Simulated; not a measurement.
# SrAgH: a trial structure relaxed

Where does SrAgH go from the start given, KLiTe type (P4/nmm, No. 129)?

Program: an electronic-structure code. Level of theory: DFT PBE, scalar-relativistic, plane waves, PAW. These are calculated values, not measurements.

### 1 The structure to begin with

Symmetry: P4/nmm, No. 129, tetragonal system. Conventional cell: a = 4.231 Å, b = 4.231 Å, c = 6.747 Å, α = 90.00°, β = 90.00°, γ = 90.00°. Around Sr (site symmetry 4mm) lie 4 Ag at 3.07 Å and 5 H at 3.11 to 3.13 Å. Ag (site symmetry -4m2) has 4 H at 2.53 Å in its first shell of neighbours. H (site symmetry 4mm) is surrounded by 4 Ag at 2.53 Å and 5 Sr at 3.11 to 3.13 Å.

Coordinates:

```
CELL_PARAMETERS angstrom
4.23069 0.00000 0.00000
0.00000 4.23069 0.00000
0.00000 0.00000 6.74690
ATOMIC_POSITIONS crystal
Sr 0.50000 0.00000 0.67000
Sr 0.00000 0.50000 0.33000
Ag 0.00000 0.00000 0.00000
Ag 0.50000 0.50000 0.00000
H 0.50000 0.00000 0.20560
H 0.00000 0.50000 0.79440
```

This is candidate A: KLiTe type (P4/nmm, No. 129).

### 2 Probe: one point at the start (candidate A)

Contents of input.yaml:

```yaml
crystal:
  lattice:
    - [4.2306935445, 0.0, 0.0]
    - [0.0, 4.2306935445, 0.0]
    - [0.0, 0.0, 6.7469026829]
  atoms:
    - { symbol: Sr, position: [0.5, 0.0, 0.67] }
    - { symbol: Sr, position: [0.0, 0.5, 0.33] }
    - { symbol: Ag, position: [0.0, 0.0, 0.0] }
    - { symbol: Ag, position: [0.5, 0.5, 0.0] }
    - { symbol: H, position: [0.5, 0.0, 0.2056] }
    - { symbol: H, position: [0.0, 0.5, 0.7944] }
basis:
  ecutwfc: 420
kpoints:
  mp_grid: { grid: [4, 4, 4] }
hamiltonian:
  xc: pbe
scf:
  occupations: { method: gaussian, width: 0.1 }
  lower_state_search: "off"
output:
  forces: true
  stress: true
  eigenvalues: true
```

On the command line:

```bash
dft run input.yaml --threads 1 --pin off --max-ram 2560MiB --backend cpu --events-out ev --progress --plain --runs-dir out
```

Output, shortened:

```text
Warning: RAYON_NUM_THREADS=1 ignored (pool sized by the plan → 1); use --threads N
[...]
Pseudopotentials: kind: paw
Pseudopotential: Sr, paw, valence charge 10, recommended cutoff 420 eV (normal), Sr.paw
Pseudopotential: Ag, paw, valence charge 19, recommended cutoff 420 eV (normal), Ag.paw
Pseudopotential: H, paw, valence charge 1, recommended cutoff 420 eV (normal), H.paw
Functional definition: PBE
[...]
Crystal: 6 atoms, lattice volume = 120.761 Å³
Basis set: ecut = 420 eV, 2323 PW (Γ), exchange–correlation on 60×60×96 points (8 copies of the dense FFT grid, shifted against one another)
Bands: 36, of which v1, the nominal top of the filled ones, is band 30 counted from 1 (29 counted from 0)
Symmetry: 16 space group operations
[...]
SCF converged after 10 iterations
Free energy (F): -22299.441834 eV
[...]
E sigma→0 (E₀):  -22299.426618 eV
Entropy (-TS):   -0.030430 eV (-5.072 meV/atom)
Fermi energy:    10.060469 eV
[...]
--- Forces (eV/Å), atoms counted from 1 ---
  atom   1  Sr     0.00000000     0.00000000     0.12087018
  atom   2  Sr     0.00000000     0.00000000    -0.12087018
  atom   3  Ag     0.00000000     0.00000000     0.00000000
  atom   4  Ag     0.00000000     0.00000000     0.00000000
  atom   5  H      0.00000000     0.00000000     0.59516314
  atom   6  H      0.00000000     0.00000000    -0.59516314
[...]
--- Stress (GPa, compression-positive) ---
        2.690499       0.000000       0.000000
        0.000000       2.690499       0.000000
        0.000000       0.000000       6.020459
  P = ⅓ Tr σ = 3.8005 GPa (38.005 kbar)
--- Band table (eV; the first three rows and the last of 18) ---
[...]
```

Run time: 8.3 s. Hardware: 1 thread of Arm Neoverse N1, shared host; peak memory 0.37 GiB.

Read-out: pressure 3.8 GPa, largest force 0.60 eV/Å, gap on this mesh none (metal). Stress or forces are large, so a loose relaxation on a coarse mesh comes first.

[end of part 1 of 3]
